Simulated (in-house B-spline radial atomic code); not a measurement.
# Au²⁺: excited configurations

Wanted: excitation energies of Au²⁺ as differences of total energies (ΔSCF).

The numbers are computed with in-house B-spline radial atomic code version 1 (non-relativistic RPBE, spin-polarised, spherical fractional occupations, point nucleus, basis-set limit), except any that are marked as measured or tabulated.

**1. Starting point**

* element: gold (Z = 79)
* charge: +2
* electrons: 77
* configuration: [Xe] 4f14 5d9
* Hamiltonian: non-relativistic
* nucleus: point

The outer shells:

[Xe] 4f14 5d9
```
[Xe] core
4f [↑↓][↑↓][↑↓][↑↓][↑↓][↑↓][↑↓]
5d [↑↓][↑↓][↑↓][↑↓][↑ ]
```

Where spins are not typed, each open shell is filled with up spins first.

Settings of the run:

```ini
Z = 79
electrons = 77.0
configuration = [Xe] 4f14 5d9
hamiltonian = nr
method = rpbe,pbe
spin_polarised = True
```

This reference run was done before. Its total energy is -17868.482400 hartree, and its levels are (the highest eight at most):

```tsv
orbital	occupation	energy (eV)	<r> (bohr)
4f up	7	-115.62	0.4867
4f down	7	-115.51	0.4864
5s up	1	-105.80	1.026
5s down	1	-105.20	1.025
5p up	3	-75.465	1.114
5p down	3	-74.822	1.113
5d up	5	-28.355	1.470
5d down	4	-27.685	1.475
```

**2. [Kr] 4d9 4f14 5s2 5p6 5d9 6d1**

Settings of the run:

```ini
Z = 79
electrons = 77.0
configuration = [Kr] 4d9 4f14 5s2 5p6 5d9 6d1
hamiltonian = nr
method = rpbe,pbe
spin_polarised = True
```

Results of the run (chosen fields of its result record, rounded):

```text
{
  "status": "converged",
  "scf [iteration, energy, orbital gradient]": [
    [1, -17851.978272, 1.03],
    [2, -17852.2730458, 0.394],
    [3, -17855.4631481, 0.0496],
    [4, -17855.4983526, 0.0199],
    [5, -17855.4997848, 0.00613],
    [6, -17855.5003659, 0.00376],
    [7, -17855.5007306, 0.000183],
    [8, -17855.5007325, 6.43e-05],
    [9, -17855.5007328, 1.39e-05],
    [10, -17855.5007328, 1.89e-06],
    [11, -17855.5007328, 2.56e-07]
  ],
  "energy [hartree]": {"total": -17855.5007328, "kinetic": 17851.2277251, "nuclear": -42417.493142, "coulomb": 7050.98354967, "xc": -340.218865618},
  "orbitals [hartree, bohr; first row names the columns]": [
    ["name", "occ", "eps", "<r>"],
    ["1s up", 1.0, -2687.3289, 0.019163],
    ["1s down", 1.0, -2687.3283, 0.019163],
    ["2s up", 1.0, -450.00482, 0.080715],
    ["2s down", 1.0, -449.96747, 0.080714],
    ["2p up", 3.0, -432.68443, 0.068209],
    ["2p down", 3.0, -432.65613, 0.068207],
    ["3s up", 1.0, -106.61704, 0.2037],
    ["3s down", 1.0, -106.6019, 0.20367],
    ["3p up", 3.0, -98.461143, 0.19405],
    ["3p down", 3.0, -98.445111, 0.19403],
    ["3d up", 5.0, -83.27256, 0.16944],
    ["3d down", 5.0, -83.245877, 0.16944],
    ["4s up", 1.0, -23.745203, 0.4471],
    ["4s down", 1.0, -23.687689, 0.44722],
    ["4p up", 3.0, -20.220707, 0.45088],
    ["4p down", 3.0, -20.163116, 0.45103],
    ["4d up", 5.0, -13.745744, 0.45784],
    ["4d down", 4.0, -13.687716, 0.45808],
    ["4f up", 7.0, -5.0543532, 0.47775],
    ["4f down", 7.0, -5.0043271, 0.47808],
    ["5s up", 1.0, -4.3261552, 1.0075],
    ["5s down", 1.0, -4.2925812, 1.0077],
    ["5p up", 3.0, -3.1809761, 1.087],
    ["5p down", 3.0, -3.1475615, 1.0874],
    ["5d up", 5.0, -1.3634223, 1.3764],
    ["5d down", 4.0, -1.3319599, 1.3814],
    ["6d up", 1.0, -0.35774918, 4.4735]
  ],
  "sum_r [bohr^k]": {"-1": 536.9303, "1": 43.70715, "2": 60.93968},
  "energy_minus_base [hartree]": 12.9816669
}
```

Run time: 0.38 s. Hardware: 1 thread, shared host.

energy_minus_base is the energy less that of the reference run.

Radial density 4πr²n(r) and radial functions P(r) = rR(r):

```tsv
r (bohr)	4πr²n	4d down	5d down	6d up
0.00209	13.96	0.0001	0.0000	0.0000
0.00335	29.41	0.0004	0.0001	0.0000
0.00535	54.78	0.0017	0.0006	0.0002
0.00856	85.21	0.0063	0.0022	0.0006
0.0137	101.7	0.0226	0.0078	0.0021
0.0219	94.45	0.0749	0.0256	0.0070
0.0350	106.3	0.2190	0.0749	0.0203
0.0560	141.7	0.5268	0.1793	0.0487
0.0895	119.5	0.9092	0.3046	0.0826
0.143	131.9	0.8026	0.2493	0.0672
0.229	89.20	-0.3931	-0.1777	-0.0492
0.366	87.31	-1.6000	-0.4715	-0.1262
0.585	44.57	-1.2276	0.0938	0.0342
0.936	21.64	-0.3164	0.8636	0.2250
1.50	9.683	-0.0217	0.8275	0.0988
2.39	1.220	-0.0002	0.3414	-0.2727
3.83	0.3248	0.0000	0.0569	-0.5448
6.12	0.1143	0.0000	0.0022	-0.3381
9.79	0.003144	0.0000	0.0000	-0.0561
15.7	1.523e-06	0.0000	0.0000	-0.0012
```

Clear maxima of the radial density (full grid of the record): 0.014, 0.056, 0.14, 0.37 bohr.

X-ray form factor of the spherical density:

```tsv
sinθ/λ (1/Å)	f (electrons)
0	77.000
0.1	73.435
0.2	66.648
0.3	58.942
0.4	51.900
0.6	41.442
0.8	34.030
1	28.048
1.4	19.679
1.8	15.422
2.5	11.422
4	5.860
6	3.714
```

**3. [Kr] 4d10 4f14 5s2 5p5 5d10**

Settings of the run:

```ini
Z = 79
electrons = 77.0
configuration = [Kr] 4d10 4f14 5s2 5p5 5d10
hamiltonian = nr
method = rpbe,pbe
spin_polarised = True
```

Results of the run:

```text
{
  "status": "converged",
  "scf [iteration, energy, orbital gradient]": [
    [1, -17864.4073134, 1.03],
    [2, -17864.9006898, 0.288],
    [3, -17866.6903559, 0.0558],
    [4, -17866.7416177, 0.0198],
    [5, -17866.7409215, 0.0117],
    [6, -17866.7440733, 0.00598],
    [7, -17866.7450392, 0.000126],
    [8, -17866.7450396, 5.86e-05],
    [9, -17866.7450397, 2.33e-06],
    [10, -17866.7450397, 2.34e-07]
  ],
  "energy [hartree]": {"total": -17866.7450397, "kinetic": 17862.4365737, "nuclear": -42492.456153, "coulomb": 7104.81268213, "xc": -341.538142557},
  "orbitals [hartree, bohr; first row names the columns]": [
    ["name", "occ", "eps", "<r>"],
    ["1s up", 1.0, -2686.3647, 0.019163],
    ["1s down", 1.0, -2686.3603, 0.019163],
    ["2s up", 1.0, -449.01578, 0.08072],
    ["2s down", 1.0, -449.01329, 0.08072],
    ["2p up", 3.0, -431.69129, 0.068212],
    ["2p down", 3.0, -431.68721, 0.068213],
    ["3s up", 1.0, -105.74878, 0.20373],
    ["3s down", 1.0, -105.74611, 0.20373],
    ["3p up", 3.0, -97.587603, 0.19409],
    ["3p down", 3.0, -97.584204, 0.19409],
    ["3d up", 5.0, -82.373476, 0.16951],
    ["3d down", 5.0, -82.369999, 0.16951],
    ["4s up", 1.0, -22.991001, 0.44859],
    ["4s down", 1.0, -22.985661, 0.44855],
    ["4p up", 3.0, -19.470466, 0.45272],
    ["4p down", 3.0, -19.464635, 0.45266],
    ["4d up", 5.0, -13.001734, 0.46079],
    ["4d down", 5.0, -12.99511, 0.46065],
    ["4f up", 7.0, -4.336757, 0.48634],
    ["4f down", 7.0, -4.3278578, 0.48574],
    ["5s up", 1.0, -3.949819, 1.0219],
    ["5s down", 1.0, -3.9137831, 1.023],
    ["5p up", 3.0, -2.8281285, 1.1077],
    ["5p down", 2.0, -2.7940017, 1.1102],
    ["5d up", 5.0, -1.0756658, 1.4481],
    ["5d down", 5.0, -1.0516022, 1.4612]
  ],
  "sum_r [bohr^k]": {"-1": 537.8792, "1": 41.03591, "2": 42.99593},
  "energy_minus_base [hartree]": 1.73736003
}
```

Wall time 0.25 s (1 thread, shared host).

**4. [Xe] 4f13 5d10**

Settings of the run:

```ini
Z = 79
electrons = 77.0
configuration = [Xe] 4f13 5d10
hamiltonian = nr
method = rpbe,pbe
spin_polarised = True
```

Results of the run:

```text
{
  "status": "converged",
  "scf [iteration, energy, orbital gradient]": [
    [1, -17862.0152104, 1.03],
    [2, -17861.99415, 0.374],
    [3, -17865.017477, 0.0507],
    [4, -17865.0671901, 0.0178],
    [5, -17865.0669888, 0.00936],
    [6, -17865.0692817, 0.00481],
    [7, -17865.0700389, 9.17e-05],
    [8, -17865.0700391, 5.3e-05],
    [9, -17865.0700392, 2.27e-06],
    [10, -17865.0700392, 1.69e-07]
  ],
  "energy [hartree]": {"total": -17865.0700392, "kinetic": 17860.7676871, "nuclear": -42463.4006656, "coulomb": 7078.45293346, "xc": -340.889994077},
  "orbitals [hartree, bohr; first row names the columns]": [
    ["name", "occ", "eps", "<r>"],
    ["1s up", 1.0, -2686.7431, 0.019163],
    ["1s down", 1.0, -2686.7432, 0.019163],
    ["2s up", 1.0, -449.46906, 0.080725],
    ["2s down", 1.0, -449.46722, 0.080725],
    ["2p up", 3.0, -432.12899, 0.068218],
    ["2p down", 3.0, -432.12791, 0.068217],
    ["3s up", 1.0, -106.28772, 0.20374],
    ["3s down", 1.0, -106.25107, 0.20371],
    ["3p up", 3.0, -98.122151, 0.1941],
    ["3p down", 3.0, -98.089139, 0.19407],
    ["3d up", 5.0, -82.897725, 0.16954],
    ["3d down", 5.0, -82.874436, 0.16951],
    ["4s up", 1.0, -23.400215, 0.44714],
    ["4s down", 1.0, -23.355228, 0.44724],
    ["4p up", 3.0, -19.874894, 0.45095],
    ["4p down", 3.0, -19.830042, 0.45107],
    ["4d up", 5.0, -13.399008, 0.45797],
    ["4d down", 5.0, -13.353905, 0.45819],
    ["5s up", 1.0, -4.0090707, 1.0114],
    ["5s down", 1.0, -3.9981155, 1.0127],
    ["5p up", 3.0, -2.8706319, 1.0947],
    ["5p down", 3.0, -2.861867, 1.0964],
    ["4f up", 7.0, -4.727276, 0.47761],
    ["4f down", 6.0, -4.6804373, 0.47838],
    ["5d up", 5.0, -1.0855038, 1.427],
    ["5d down", 5.0, -1.0813038, 1.4305]
  ],
  "sum_r [bohr^k]": {"-1": 537.5114, "1": 41.15648, "2": 42.81536},
  "energy_minus_base [hartree]": 3.41236057
}
```

Run time: 0.24 s. Hardware: 1 thread, shared host.

**5. [Kr] 4d9 4f14 5s2 5p6 5d9 5f1**

Settings of the run:

```ini
Z = 79
electrons = 77.0
configuration = [Kr] 4d9 4f14 5s2 5p6 5d9 5f1
hamiltonian = nr
method = rpbe,pbe
spin_polarised = True
```

Results of the run:

```text
{
  "status": "converged",
  "scf [iteration, energy, orbital gradient]": [
    [1, -17851.757095, 1.03],
    [2, -17851.7750809, 0.398],
    [3, -17855.3243179, 0.0541],
    [4, -17855.3718155, 0.021],
    [5, -17855.3726465, 0.00735],
    [6, -17855.3736813, 0.00431],
    [7, -17855.3741236, 0.000104],
    [8, -17855.3741245, 4.64e-05],
    [9, -17855.3741247, 7.14e-06],
    [10, -17855.3741247, 5.72e-07]
  ],
  "energy [hartree]": {"total": -17855.3741247, "kinetic": 17851.1018622, "nuclear": -42414.7883203, "coulomb": 7048.50289634, "xc": -340.190562895},
  "orbitals [hartree, bohr; first row names the columns]": [
    ["name", "occ", "eps", "<r>"],
    ["1s up", 1.0, -2687.3632, 0.019163],
    ["1s down", 1.0, -2687.3627, 0.019163],
    ["2s up", 1.0, -450.03888, 0.080715],
    ["2s down", 1.0, -450.00182, 0.080714],
    ["2p up", 3.0, -432.71862, 0.068209],
    ["2p down", 3.0, -432.69054, 0.068207],
    ["3s up", 1.0, -106.65036, 0.20369],
    ["3s down", 1.0, -106.63528, 0.20367],
    ["3p up", 3.0, -98.4945, 0.19405],
    ["3p down", 3.0, -98.478538, 0.19403],
    ["3d up", 5.0, -83.306016, 0.16944],
    ["3d down", 5.0, -83.279495, 0.16944],
    ["4s up", 1.0, -23.778001, 0.44709],
    ["4s down", 1.0, -23.720667, 0.44722],
    ["4p up", 3.0, -20.253486, 0.45087],
    ["4p down", 3.0, -20.196095, 0.45103],
    ["4d up", 5.0, -13.778476, 0.45783],
    ["4d down", 4.0, -13.720701, 0.45807],
    ["4f up", 7.0, -5.0869104, 0.47771],
    ["4f down", 7.0, -5.0371946, 0.47805],
    ["5s up", 1.0, -4.3559971, 1.0073],
    ["5s down", 1.0, -4.323497, 1.0074],
    ["5p up", 3.0, -3.2105247, 1.0868],
    ["5p down", 3.0, -3.1779682, 1.087],
    ["5d up", 5.0, -1.3922592, 1.3753],
    ["5d down", 4.0, -1.360767, 1.3795],
    ["5f up", 1.0, -0.24109553, 5.2617]
  ],
  "sum_r [bohr^k]": {"-1": 536.8961, "1": 44.47861, "2": 70.14335},
  "energy_minus_base [hartree]": 13.1082751
}
```

Run time: 0.25 s. Hardware: 1 thread, shared host.

**6. Run with [Xe] 4f13 5d9 6s1**

Settings of the run:

```ini
Z = 79
electrons = 77.0
configuration = [Xe] 4f13 5d9 6s1
hamiltonian = nr
method = rpbe,pbe
spin_polarised = True
```

Results of the run:

```text
{
  "status": "converged",
  "scf [iteration, energy, orbital gradient]": [
    [1, -17861.2857688, 1.03],
    [2, -17861.4925598, 0.384],
    [3, -17864.6557356, 0.0469],
    [4, -17864.6882422, 0.0166],
    [5, -17864.6892676, 0.00532],
    [6, -17864.689833, 0.00382],
    [7, -17864.6902183, 0.000183],
    [8, -17864.6902192, 4.66e-05],
    [9, -17864.6902193, 2.16e-06],
    [10, -17864.6902193, 1.06e-07]
  ],
  "energy [hartree]": {"total": -17864.6902193, "kinetic": 17860.4063552, "nuclear": -42449.2557174, "coulomb": 7064.75599043, "xc": -340.596847497},
  "orbitals [hartree, bohr; first row names the columns]": [
    ["name", "occ", "eps", "<r>"],
    ["1s up", 1.0, -2686.9279, 0.019164],
    ["1s down", 1.0, -2686.9273, 0.019164],
    ["2s up", 1.0, -449.66028, 0.080725],
    ["2s down", 1.0, -449.65461, 0.080725],
    ["2p up", 3.0, -432.31973, 0.068218],
    ["2p down", 3.0, -432.31563, 0.068217],
    ["3s up", 1.0, -106.47522, 0.20374],
    ["3s down", 1.0, -106.43672, 0.2037],
    ["3p up", 3.0, -98.309781, 0.1941],
    ["3p down", 3.0, -98.274887, 0.19407],
    ["3d up", 5.0, -83.086532, 0.16954],
    ["3d down", 5.0, -83.060489, 0.16951],
    ["4s up", 1.0, -23.58626, 0.44714],
    ["4s down", 1.0, -23.537997, 0.44723],
    ["4p up", 3.0, -20.061067, 0.45095],
    ["4p down", 3.0, -20.012701, 0.45106],
    ["4d up", 5.0, -13.58561, 0.45797],
    ["4d down", 5.0, -13.536296, 0.45814],
    ["5s up", 1.0, -4.1899491, 1.0083],
    ["5s down", 1.0, -4.1536818, 1.0083],
    ["5p up", 3.0, -3.0460189, 1.0891],
    ["5p down", 3.0, -3.0095353, 1.0884],
    ["4f up", 7.0, -4.9140014, 0.47758],
    ["4f down", 6.0, -4.8618489, 0.47804],
    ["5d up", 5.0, -1.2385636, 1.3951],
    ["5d down", 4.0, -1.1985784, 1.3916],
    ["6s up", 1.0, -0.79957604, 2.5988]
  ],
  "sum_r [bohr^k]": {"-1": 537.3324, "1": 41.95828, "2": 46.70122},
  "energy_minus_base [hartree]": 3.79218047
}
```

Run time: 0.27 s. Hardware: 1 thread, shared host.

**7. The excitation energies**

| net move | configuration | 2|M_S|+1 | energy above the reference (eV) | largest <r> (bohr) |
| --- | --- | --- | --- | --- |
| 5p → 5d | [Kr] 4d10 4f14 5s2 5p5 5d10 | 2 | 47.276 | 1.46 |
| 4f → 5d | [Xe] 4f13 5d10 | 2 | 92.855 | 1.43 |
| 4f → 6s | [Xe] 4f13 5d9 6s1 | 4 | 103.19 | 2.60 |
| 4d → 6d | [Kr] 4d9 4f14 5s2 5p6 5d9 6d1 | 4 | 353.25 | 4.47 |
| 4d → 5f | [Kr] 4d9 4f14 5s2 5p6 5d9 5f1 | 4 | 356.69 | 5.26 |

What this shows: The energies run from 47.276 eV (5p → 5d) to 356.69 eV (4d → 5f). 5 of them lie more than 60 % above minus the reference's highest level (27.685 eV), in the range where a state can decay by emitting an electron. The reference has 2|M_S|+1 = 2; 3 of the configurations differ from it in spin. These are spherical averages at the typed spins, not spectroscopic levels.
